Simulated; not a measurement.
# Pd: the cost of one run

Method: DFT PBE, scalar-relativistic, plane waves, PAW.

## 1. The system as given

Symmetry: P6/mmm, No. 191, hexagonal system. The conventional cell has a = 5.432 Å, b = 5.432 Å, c = 14.000 Å, α = 90.00°, β = 90.00°, γ = 120.00°. Pd (site symmetry -6m2) has 3 Pd at 3.14 Å as nearest neighbours.

As a file:

```cif
data_structure
_symmetry_space_group_name_H-M 'P 1'
_symmetry_Int_Tables_number 1
_cell_length_a 5.4321
_cell_length_b 5.4321
_cell_length_c 14.0000
_cell_angle_alpha 90.000
_cell_angle_beta 90.000
_cell_angle_gamma 120.000
_cell_volume 357.77
loop_
_atom_site_label
_atom_site_type_symbol
_atom_site_fract_x
_atom_site_fract_y
_atom_site_fract_z
_atom_site_occupancy
Pd1 Pd 0.66667 0.33333 0.50000 1
Pd2 Pd 0.33333 0.66667 0.50000 1
```

A structure generator made this guess: ordered sheet modelled on a layer of In (1 of 3 Pd left empty). Its size is a rough estimate.

It is a sheet, periodic along a and b, with vacuum along c; volumes and pressures of the box carry no meaning, and space groups named for it are those of the box.

## 2. The guess as it stands, on a coarse mesh

Input file input.yaml:

```yaml
crystal:
  lattice:
    - [4.70436494, -2.71606587, 0.0]
    - [0.0, 5.43213175, 0.0]
    - [0.0, 0.0, 14.0]
  atoms:
    - { symbol: Pd, position: [0.66666667, 0.33333333, 0.5] }
    - { symbol: Pd, position: [0.33333333, 0.66666667, 0.5] }
  periodic: [true, true, false]
basis:
  ecutwfc: 420
kpoints:
  mp_grid: { grid: [6, 6, 1] }
hamiltonian:
  xc: pbe
scf:
  occupations: { method: gaussian, width: 0.1 }
  lower_state_search: "off"
output:
  forces: true
  stress: true
  eigenvalues: true
```

Command:

```sh
$ dft run input.yaml --threads 1 --pin off --max-ram 2048MiB --backend cpu --events-out ev --progress --plain --runs-dir out
```

Q: Estimate wall time and peak memory on 1 thread of Arm Neoverse V2, shared host.

About 5.2 s, with a peak of 0.6 GiB.
